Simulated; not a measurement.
# NaEuC4: from a guess to a relaxed structure, part 2 of 3

The task: take a trial cell of NaEuC4 to zero force and stress.

DFT PBE, scalar-relativistic, plane waves, PAW. The steps go on from the part before.

## 4. Full relaxation

The end of the coarse run is made exact in the group found at a tolerance of 0.06 Å and reduced to its primitive cell.

Contents of input.yaml:

```yaml
crystal:
  lattice:
    - [0.0, 3.6391114982, 3.6391114982]
    - [3.6391114982, 0.0, 3.6391114982]
    - [3.6391114982, 3.6391114982, 0.0]
  atoms:
    - { symbol: Na, position: [0.5, 0.5, 0.5] }
    - { symbol: Eu, position: [0.0, 0.0, 0.0], spin: 7.22 }
    - { symbol: C, position: [0.6750645893, 0.9748062321, 0.6750645893] }
    - { symbol: C, position: [0.6750645893, 0.6750645893, 0.6750645893] }
    - { symbol: C, position: [0.9748062321, 0.6750645893, 0.6750645893] }
    - { symbol: C, position: [0.6750645893, 0.6750645893, 0.9748062321] }
basis:
  ecutwfc: 420
kpoints:
  mp_grid: { grid: [10, 10, 10] }
hamiltonian:
  xc: pbe
scf:
  occupations: { method: gaussian, width: 0.1 }
output:
  forces: true
  stress: true
  eigenvalues: true
  populations: true
  write_density: true
  write_potential: true
  elf: true
  volumetric_format: npy
magnetization:
  spin_polarized: true
relax:
  adjacent_minimum: "off"
  f_tol: 0.01
  max_steps: 80
  cell: { stress_tol: 0.05 }
```

Command:

```
$ dft run input.yaml --threads 1 --pin off --max-ram 2560MiB --backend cpu --events-out ev --progress --plain --runs-dir out
```

The log of the run:

```text
Warning: where an SCF of this run starts from atoms to list the orders of its open shells, Eu (site 1, from 0) starts with 6.32 μB on its 4f shell and 0.68 μB on its 5d shell, in the place of the 7.22 μB that the deck gives it: its open shells can hold no more by Hund's first rule. To start from spheres of the given moment, type scf.initial_density.shell_occupations: []
Warning: RAYON_NUM_THREADS=1 ignored (pool sized by the plan → 1); use --threads N
Eu: projections on atomic orbitals take those of the free atom [Kr 4d10] 4f7 5s2 5p6 5d0 6s2, of charge +0.00 (hamiltonian.pseudopotentials.projection_atoms); the dataset's partial waves leave at most 1.0e-3 of an orbital's norm unspanned inside its sphere
Engine: dft, aarch64-unknown-linux-gnu
Pseudopotentials: kind: paw
Pseudopotential: Na, paw, valence charge 9, recommended cutoff 420 eV (normal), Na.paw
Pseudopotential: Eu, paw, valence charge 17, recommended cutoff 420 eV (normal), Eu.paw
Pseudopotential: C, paw, valence charge 4, recommended cutoff 420 eV (normal), C.paw
Functional definition: PBE
  parameter kappa = 0.804
  parameter beta = 0.06672455060314922
  exchange = pbe_x(kappa = kappa, mu = beta*pi^2/3)
  correlation = pbe_c(beta = beta)
Crystal: 6 atoms, lattice volume = 96.386 Å³
Basis set: ecut = 420 eV, 1893 PW (Γ), exchange–correlation on 72×72×72 points (8 copies of the dense FFT grid, shifted against one another)
Bands: 31, of which v1, the nominal top of the filled ones, is band 21 counted from 1 (20 counted from 0)
Symmetry: 24 space group operations
Space group: F-43m (ITA 216), of the structure as read, at distance tolerance 4.6e-5 Å
Magnetic group: BNS 216.74 (UNI 1576), of the structure as read, at distance tolerance 4.6e-5 Å
k-points: 47 of 1000 (time reversal used)
Non-local potential: Na, projectors of the file, l = 0: 3, l = 1: 2, l = 2: 1
Non-local potential: Eu, projectors of the file, l = 0: 3, l = 1: 2, l = 2: 2, l = 3: 3
Non-local potential: C, projectors of the file, l = 0: 2, l = 1: 2, l = 2: 1
PAW form: soft (Blöchl's): semilocal exchange-correlation on the pseudo side does not see the compensation charge
PAW one-centre angular grid: Na, 110 points (default); XC on 64 Gauss nodes
PAW one-centre angular grid: Eu, 590 points (default); XC on 64 Gauss nodes
PAW one-centre angular grid: C, 110 points (default); XC on 64 Gauss nodes
Initial density: superposition of atomic densities (chi_scale 0.1, normalization cell, long waves kept (reshape's long-wave potential 0.01 eV rms))
Starting moments: Σ|m| = 7.22 μB on 1 of 6 sites
Initial wavefunctions: pseudopotential atomic-orbital guess
Functional: x = pbe(κ = 0.804, μ = 0.2195149727645171), c = pbe(β = 0.06672455060314922)
SCF iter   1: F=—  HF=-11255.918042 eV  |F-HF|=—  |Δ(HF+E_count)|=         —  Δρ=5.50e-2 (↑5.50e-2 ↓4.81e-2)  dr2=2.10e1  dr2_m=1.40e-1  M=6.000 μB ∫|m|=6.202 μB  β_m=0.30  ethr=3.10e-3  ⟨swp⟩=6.1  Hψ=12333  notcnv=0
Mixer restart at iter 1: flushing history
preconditioner: auto → Kerker (q_TF=auto, 2.376 Å⁻¹)  [metal: Δε(μ)=0.002 eV  Ē_g=14.457 eV  σ=0.100 eV  W_gap=0.01  n_scr=14 (ndim 8)  ℏωp=23.3 eV  f_vac=0.004  D(μ)=15.67/eV (n_scr^D=258)]
spin=Collinear: Kerker preconditioning applied to the charge; magnetization (m = ρ↑ − ρ↓) channel mixes plain (no charge-response kernel on spin).
SCF iter   2: F=—  HF=-11253.507395 eV  |F-HF|=—  |Δ(HF+E_count)|=    2.41e0  Δρ=3.46e-2 (↑3.43e-2 ↓3.46e-2)  dr2=1.12e1  dr2_m=6.03e-2  M=6.000 μB ∫|m|=6.356 μB  β_m=0.59  ethr=3.10e-3  ⟨swp⟩=3.9  Hψ=6786  notcnv=0  defer=208
SCF iter   3: F=—  HF=-11250.355646 eV  |F-HF|=—  |Δ(HF+E_count)|=    3.15e0  Δρ=1.02e-2 (↑9.58e-3 ↓1.02e-2)  dr2=7.99e-1  dr2_m=7.28e-3  M=6.000 μB ∫|m|=6.715 μB  β_m=0.60  ethr=3.10e-3  ⟨swp⟩=4.5  Hψ=7188  notcnv=0  defer=235
SCF iter   4: F=—  HF=-11250.268773 eV  |F-HF|=—  |Δ(HF+E_count)|=   8.69e-2  Δρ=1.53e-2 (↑1.53e-2 ↓6.15e-3)  dr2=3.73e-1  dr2_m=4.63e-2  M=6.000 μB ∫|m|=6.983 μB  β_m=0.80  ethr=1.90e-3  ⟨swp⟩=2.6  Hψ=4344  notcnv=0  defer=321
SCF iter   5: F=—  HF=-11250.584843 eV  |F-HF|=—  |Δ(HF+E_count)|=   3.16e-1  Δρ=7.81e-3 (↑7.81e-3 ↓3.13e-3)  dr2=1.18e-1  dr2_m=1.17e-2  M=6.000 μB ∫|m|=7.198 μB  β_m=0.90  ethr=8.89e-4  ⟨swp⟩=3.0  Hψ=5606  notcnv=0  defer=321
SCF iter   6: F=—  HF=-11250.686588 eV  |F-HF|=—  |Δ(HF+E_count)|=         —  Δρ=2.94e-3 (↑2.94e-3 ↓1.54e-3)  dr2=2.82e-2  dr2_m=1.17e-3  M=6.000 μB ∫|m|=7.378 μB  β_m=0.90  ethr=2.81e-4  ⟨swp⟩=2.5  Hψ=6023  notcnv=0  defer=319
Mixer restart at iter 6: flushing history
SCF iter   7: F=—  HF=-11250.691999 eV  |F-HF|=—  |Δ(HF+E_count)|=   5.41e-3  Δρ=2.24e-3 (↑2.24e-3 ↓1.01e-3)  dr2=9.44e-3  dr2_m=9.05e-4  M=6.000 μB ∫|m|=7.366 μB  β_m=0.77  ethr=6.71e-5  ⟨swp⟩=2.5  Hψ=5524  notcnv=0  defer=319
SCF iter   8: F=—  HF=-11250.689690 eV  |F-HF|=—  |Δ(HF+E_count)|=   2.31e-3  Δρ=1.07e-3 (↑1.07e-3 ↓6.66e-4)  dr2=6.97e-3  dr2_m=1.45e-4  M=6.000 μB ∫|m|=7.385 μB  β_m=0.86  ethr=2.25e-5  ⟨swp⟩=2.0  Hψ=4876  notcnv=0  defer=319
SCF iter   9: F=—  HF=-11250.692162 eV  |F-HF|=—  |Δ(HF+E_count)|=   2.47e-3  Δρ=8.08e-4 (↑8.08e-4 ↓7.13e-4)  dr2=2.54e-3  dr2_m=3.67e-5  M=6.000 μB ∫|m|=7.376 μB  β_m=0.71  ethr=1.66e-5  ⟨swp⟩=2.0  Hψ=5259  notcnv=0  defer=319
SCF iter  10: F=—  HF=-11250.693048 eV  |F-HF|=—  |Δ(HF+E_count)|=   8.86e-4  Δρ=5.25e-4 (↑5.25e-4 ↓2.12e-4)  dr2=7.31e-4  dr2_m=4.90e-5  M=6.000 μB ∫|m|=7.376 μB  β_m=0.86  ethr=6.05e-6  ⟨swp⟩=2.0  Hψ=4528  notcnv=0  defer=319
SCF iter  11: F=—  HF=-11250.693897 eV  |F-HF|=—  |Δ(HF+E_count)|=   8.49e-4  Δρ=9.28e-5 (↑9.28e-5 ↓8.99e-5)  dr2=4.82e-5  dr2_m=3.21e-7  M=6.000 μB ∫|m|=7.370 μB  β_m=0.93  ethr=1.74e-6  ⟨swp⟩=2.0  Hψ=5178  notcnv=0  defer=319
SCF iter  12: F=—  HF=-11250.695928 eV  |F-HF|=—  |Δ(HF+E_count)|=   2.03e-3  Δρ=6.17e-5 (↑6.17e-5 ↓2.93e-5)  dr2=8.48e-6  dr2_m=5.74e-7  M=6.000 μB ∫|m|=7.371 μB  β_m=0.96  ethr=1.15e-7  ⟨swp⟩=2.0  Hψ=4697  notcnv=0  defer=319
SCF iter  13: F=—  HF=-11250.695954 eV  |F-HF|=—  |Δ(HF+E_count)|=   2.56e-5  Δρ=1.51e-5 (↑1.51e-5 ↓8.24e-6)  dr2=4.49e-7  dr2_m=2.68e-8  M=6.000 μB ∫|m|=7.372 μB  β_m=0.98  ethr=2.02e-8  ⟨swp⟩=2.1  Hψ=4434  notcnv=0  defer=319
SCF iter  14: F=—  HF=-11250.695956 eV  |F-HF|=—  |Δ(HF+E_count)|=   1.80e-6  Δρ=2.38e-6 (↑2.38e-6 ↓1.46e-6)  dr2=1.24e-8  dr2_m=1.02e-9  M=6.000 μB ∫|m|=7.373 μB  β_m=0.99  ethr=1.07e-9  ⟨swp⟩=2.2  Hψ=4842  notcnv=0  defer=319
SCF iter  15: F=-11250.695956 eV  HF=-11250.695956 eV  |F-HF|=8.87e-9  |Δ(HF+E_count)|=   8.72e-8  Δρ=2.52e-6 (↑2.52e-6 ↓5.78e-7)  dr2=7.43e-9  dr2_m=1.41e-9  M=6.000 μB ∫|m|=7.373 μB  ethr=2.94e-11  ⟨swp⟩=15.5  Hψ=23498  notcnv=0
SCF 1 converged in 15 iterations: F = -11250.695956 eV  dr2 = 7.43e-9
relax step   1: F+E_penalty+E_count = -11250.69595568 eV  Δ(F+E_penalty+E_count) = +0.000e0 eV  max|allowed force component| = 8.090e-3 eV/Å  Δτ_max = 0.0000 Å  P = -0.071 GPa  Ω = 96.386 Å³  (15 SCF iters, dr2 threshold 1.00e-7 eV, accepted)
[... 17 lines left out ...]
relax step   2: F+E_penalty+E_count = -11250.69618427 eV  Δ(F+E_penalty+E_count) = -2.286e-4 eV  max|allowed force component| = 1.922e-3 eV/Å  Δτ_max = 0.0004 Å  P = -0.013 GPa  Ω = 96.265 Å³  energy of the carried Pulay correction = +1.821e-4 eV  (9 SCF iters, dr2 threshold 1.27e-8 eV, accepted)
[... 11 lines left out ...]
relax step   3: F+E_penalty+E_count = -11250.69611522 eV  Δ(F+E_penalty+E_count) = +6.906e-5 eV  max|allowed force component| = 1.937e-3 eV/Å  Δτ_max = 0.0000 Å  P = -0.015 GPa  Ω = 96.265 Å³  stress off target by 1.53e-2 GPa  SCF on the basis re-selected at this cell (its energy is not comparable with the rows above)  (6 SCF iters)
basis re-selected at this cell: Δ(F+E_penalty+E_count) = +6.906e-5 eV, ΔP = -0.002 GPa vs the last step (what re-selecting the basis moved, of the pressure what is left beyond the Pulay correction that the steps carried, after the strain that the cell walked since its last selection, with what the two solves' SCF thresholds leave and, on support functions, any second-order correction that the steps lacked; it is no measure of the basis error at this ecutwfc). This SCF's stress stands 1.53e-2 GPa from its target on what of the cell is left free (relax.cell.stress_tol is 5.00e-2 GPa) and its largest allowed force component is 1.94e-3 eV/Å (relax.f_tol is 1.00e-2 eV/Å): within both
SCF converged after 6 iterations
Magnetization: 6.0000 μB (24.0000 up, 18.0000 down)
Absolute magnetization: 7.3708 μB (∫|ρ↑−ρ↓|, with the PAW one-centre terms)
Spin contamination: 0.5485 ħ² per cell (⟨S²⟩ above its minimum at these occupations)
Per-site moments (μB) at R_I (Å): [(-0.005032704218796956, 0.9097964739604875), (6.565867505913762, 1.2259259732124388), (-0.08605742842822875, 0.6363386446019353), (-0.08605742842822872, 0.6363386446019353), (-0.08605742842822862, 0.6363386446019353), (-0.08605742842822861, 0.6363386446019353)]
Free energy (F): -11250.696115 eV
Harris-Foulkes:  -11250.696115 eV  (|F-HF|=3.64e-12)
Internal energy: -11250.662570 eV  (E = F + TS)
E sigma→0 (E₀):  -11250.679343 eV
Entropy (-TS):   -0.033545 eV (-5.591 meV/atom)
Fermi energy:    5.864843 eV
--- Per-component energies (eV) ---
  E_band       = -271.664412
  E_kinetic    = 825.990282
  E_local      = -4093.218855  (includes V_loc(G=0)·N_el)
  E_nonlocal   = 688.494715
  E_hartree    = 1537.687824
  E_xc         = -409.557425
  E_vxc        = -492.244244  (∫ρ·V_xc dr)
  E_paw        = -7039.580529  (= ΣΔE_a)
  E_vpaw       = -276.061770  (= ΣTr[D̂ρ^β])
  E_aug_tail   = -0.000053  (compensation charges beyond the density's cutoff)
  E_ewald      = -2760.478529
  E_smearing   = -0.033545  (= −TS)
  E_closure    = 0.000000  (closes the sum)
  Σ components = -11250.696115   (vs F -11250.696115, Δ=0.00e0)
--- Forces (eV/Å), atoms counted from 1 ---
  atom   1  Na    -0.00000000     0.00000000     0.00000000
  atom   2  Eu    -0.00000000     0.00000000     0.00000000
  atom   3  C      0.00193703    -0.00193703     0.00193703
  atom   4  C     -0.00193703    -0.00193703    -0.00193703
  atom   5  C     -0.00193703     0.00193703     0.00193703
  atom   6  C      0.00193703     0.00193703    -0.00193703
  max |Σ_I F_I| component: 6.04e-16 eV/Å
--- Stress (GPa, compression-positive) ---
       -0.015267       0.000000       0.000000
        0.000000      -0.015267      -0.000000
        0.000000       0.000000      -0.015267
  P = ⅓ Tr σ = -0.0153 GPa (-0.153 kbar)
--- Band table (eV; the first three rows and the last of 94) ---
  k-point 0 ↑: bands = ["-42.8690", "-35.3675", "-14.8485", "-14.8485", "-14.8485", "-13.9667", "-13.9667", "-13.9667", "-13.0775", "-1.8530", "-1.8530", "-1.8530", "1.2323", "4.8265", "4.8265", "5.0577", "5.0577", "5.0577", "5.3366", "5.4525", "5.4525", "5.4525", "5.5667", "5.5667", "5.5667", "10.3425", "10.3425", "10.3425", "10.8695", "11.2840", "11.2840"]
[... 3 lines left out ...]
--- Relaxed structure (2 steps of the walk, 2 accepted, 1 SCFs on fresh bases) ---
  F+E_penalty+E_count = -11250.69611522 eV   max|allowed force component| = 1.937e-3 eV/Å   (the final SCF, on the basis selected at the relaxed cell)
  cell:  # Å, volume = 96.2649 Å³
    - [3.630452573438107e-34, 3.637580240064981, 3.637580240064981]
    - [3.637580240064981, -8.662132455922502e-34, 3.637580240064981]
    - [3.637580240064981, 3.637580240064981, -7.834134500576969e-34]
  atoms:
    - { symbol: Na, position: [0.49999999999999994, 0.49999999999999994, 0.49999999999999994] }
    - { symbol: Eu, position: [4.344819247749529e-21, 6.206884639625829e-22, -6.206884639656877e-22] }
    - { symbol: C, position: [0.6750318533394478, 0.9749044399816565, 0.6750318533394478] }
    - { symbol: C, position: [0.6750318533394478, 0.6750318533394478, 0.6750318533394478] }
    - { symbol: C, position: [0.9749044399816565, 0.6750318533394478, 0.6750318533394478] }
    - { symbol: C, position: [0.6750318533394478, 0.6750318533394478, 0.9749044399816565] }
--- Löwdin populations: 6 sites ---
  site symbol       q [e]    m [muB]
     0     Na      8.3302     0.0051
     1     Eu     16.2514     6.7247
     2      C      4.3069    -0.1852
     3      C      4.3069    -0.1852
     4      C      4.3069    -0.1852
     5      C      4.3069    -0.1852
  spilling = 0.004543 (of n_electrons = 42.000000)
```

Wall time 1.7 min (1 thread of Arm Neoverse V2, shared host); peak memory 0.51 GiB.

The steps of the relaxation:

```csv
step,energy from step 1 (eV/cell),largest force component (eV/Å),pressure (GPa),volume (Å³)
1,0.0000,0.0081,-0.07,96.39
2,-0.0002,0.0019,-0.01,96.26
3,-0.0002,0.0019,-0.02,96.26
```

Step 1 is the start. Step 3 repeats the geometry before it on a plane-wave basis chosen anew for that cell, so its energy need not be comparable with the rows above.

Lengths and angles in the start's conventional setting:

|  | before | after | change |
| --- | --- | --- | --- |
| a (Å) | 7.278 | 7.275 | 0.0 % |
| b (Å) | 7.278 | 7.275 | 0.0 % |
| c (Å) | 7.278 | 7.275 | 0.0 % |
| volume (Å³/atom) | 16.06 | 16.04 | -0.1 % |
| shortest distance (Å) | 1.543 | 1.543 | 0.0 % |
| space group (0.01 Å) | F-43m | F-43m | same |

Forces and stress were held to the start's 24 operations: a distortion of lower symmetry was not tested.

By site:

```csv
atom,moment in the atom's sphere (μB),Löwdin electrons
Na1,-0.01,8.33
Eu2,6.57,16.25
C3,-0.09,4.31
C4,-0.09,4.31
C5,-0.09,4.31
C6,-0.09,4.31
```

The Löwdin counts miss 0.19 of the 42 electrons, which the atomic orbitals do not span, so they are no charges.

The maps below are laid out on this run's own conventional cell (a, b, c = 7.275, 7.275, 7.275 Å).

Density in a lattice plane of the grid's cell (edges 7.28 and 7.28 Å, at 0.000 of the third edge), which holds Na and Eu.

Values in e/Å³, 12 rows by 12 columns:
```
 4.16  1.46  0.14  0.07  0.09  0.24  2.03  0.26  0.09  0.07  0.14  1.45
 0.26  0.14  0.07  0.10  0.13  0.09  0.06  0.09  0.13  0.10  0.07  0.14
 0.06  0.07  0.10  0.10  0.10  0.07  0.06  0.07  0.10  0.10  0.10  0.07
 0.06  0.09  0.13  0.10  0.07  0.14  0.26  0.14  0.07  0.10  0.13  0.09
 2.03  0.24  0.09  0.07  0.14  1.46  4.16  1.45  0.14  0.07  0.09  0.26
20.78  2.03  0.06  0.06  0.26  4.16 15.09  4.16  0.26  0.06  0.06  2.03
 2.03  0.26  0.09  0.07  0.14  1.45  4.16  1.46  0.14  0.07  0.09  0.24
 0.06  0.09  0.13  0.10  0.07  0.14  0.26  0.14  0.07  0.10  0.13  0.09
 0.06  0.07  0.10  0.10  0.10  0.07  0.06  0.07  0.10  0.10  0.10  0.07
 0.26  0.14  0.07  0.10  0.13  0.09  0.06  0.09  0.13  0.10  0.07  0.14
 4.16  1.45  0.14  0.07  0.09  0.26  2.03  0.24  0.09  0.07  0.14  1.46
15.09  4.16  0.26  0.06  0.06  2.03 20.78  2.03  0.06  0.06  0.26  4.16
```
Columns run along the first of these edges and rows up along the second, over one cell in 12 and 12 even steps from the bottom left corner. Atoms in the plane (fractional): Na at (0.00, 0.50), Na at (0.50, 0.00), Eu at (0.00, 0.00), Eu at (0.50, 0.50).

ELF in the same plane.

Ten even steps from ' ' (0.00) to '@' (0.80):
```
++%%@@##::  ....    ++##**##++    ....  ::##@@%%
@@@@%%==  ..--++==..  --==--  ..==++--..  ==%%@@
**++::..  ..==##%%++..      ..++%%##==..  ..::++
      ....--==**####==..  ..==####**==--....    
  ..::==++======++==::..  ..::==++======++==::..
  ..==####**==--....          ....--==**####==..
    ..++%%##==..  ..::++**++::..  ..==##%%++..  
==--  ..==++--..  ==%%@@@@@@%%==  ..--++==..  --
**##++    ....  ::##@@%%++%%@@##::  ....    ++##
..++##..        --%%@@--  --@@%%--        ..##++
**##++    ....  ::##@@%%++%%@@##::  ....    ++##
==--  ..==++--..  ==%%@@@@@@%%==  ..--++==..  --
    ..++%%##==..  ..::++**++::..  ..==##%%++..  
  ..==####**==--....          ....--==**####==..
  ..::==++======++==::..  ..::==++======++==::..
      ....--==**####==..  ..==####**==--....    
**++::..  ..==##%%++..      ..++%%##==..  ..::++
@@@@%%==  ..--++==..  --==--  ..==++--..  ==%%@@
++%%@@##::  ....    ++##**##++    ....  ::##@@%%
  --@@%%--        ..##++..++##..        --%%@@--
```
Columns run along the first of these edges and rows up along the second, over one cell in 24 and 20 even steps from the bottom left corner. Atoms in the plane (fractional): Na at (0.00, 0.50), Na at (0.50, 0.00), Eu at (0.00, 0.00), Eu at (0.50, 0.50).

Both are smooth fields of the valence electrons: close to the nuclei they are not physical.

Spin density (up less down) in a lattice plane of the grid's cell (edges 7.28 and 7.28 Å, at 0.000 of the third edge), which holds Na and Eu.

Values in e/Å³, 12 rows by 12 columns:
```
 1.76  0.25  0.01  0.00  0.00  0.00  0.00  0.00  0.00  0.00  0.01  0.25
 0.03  0.01  0.00  0.00  0.00  0.00  0.00  0.00  0.00  0.00  0.00  0.01
 0.00  0.00  0.00  0.00  0.00  0.00  0.00  0.00  0.00  0.00  0.00  0.00
 0.00  0.00  0.00  0.00  0.00  0.01  0.03  0.01  0.00  0.00  0.00  0.00
 0.00  0.00  0.00  0.00  0.01  0.25  1.76  0.25  0.01  0.00  0.00  0.00
-0.01  0.00  0.00  0.00  0.03  1.76 17.30  1.76  0.03  0.00  0.00  0.00
 0.00  0.00  0.00  0.00  0.01  0.25  1.76  0.25  0.01  0.00  0.00  0.00
 0.00  0.00  0.00  0.00  0.00  0.01  0.03  0.01  0.00  0.00  0.00  0.00
 0.00  0.00  0.00  0.00  0.00  0.00  0.00  0.00  0.00  0.00  0.00  0.00
 0.03  0.01  0.00  0.00  0.00  0.00  0.00  0.00  0.00  0.00  0.00  0.01
 1.76  0.25  0.01  0.00  0.00  0.00  0.00  0.00  0.00  0.00  0.01  0.25
17.30  1.76  0.03  0.00  0.00  0.00 -0.01  0.00  0.00  0.00  0.03  1.76
```
Columns run along the first of these edges and rows up along the second, over one cell in 12 and 12 even steps from the bottom left corner. Atoms in the plane (fractional): Na at (0.00, 0.50), Na at (0.50, 0.00), Eu at (0.00, 0.00), Eu at (0.50, 0.50).

Outside the cores ELF peaks at 0.93 on the C–Na line, 0.9 Å from C; 0.82 on the C–C line, 0.8 Å from C.

(Part 2 of 3 ends here.)
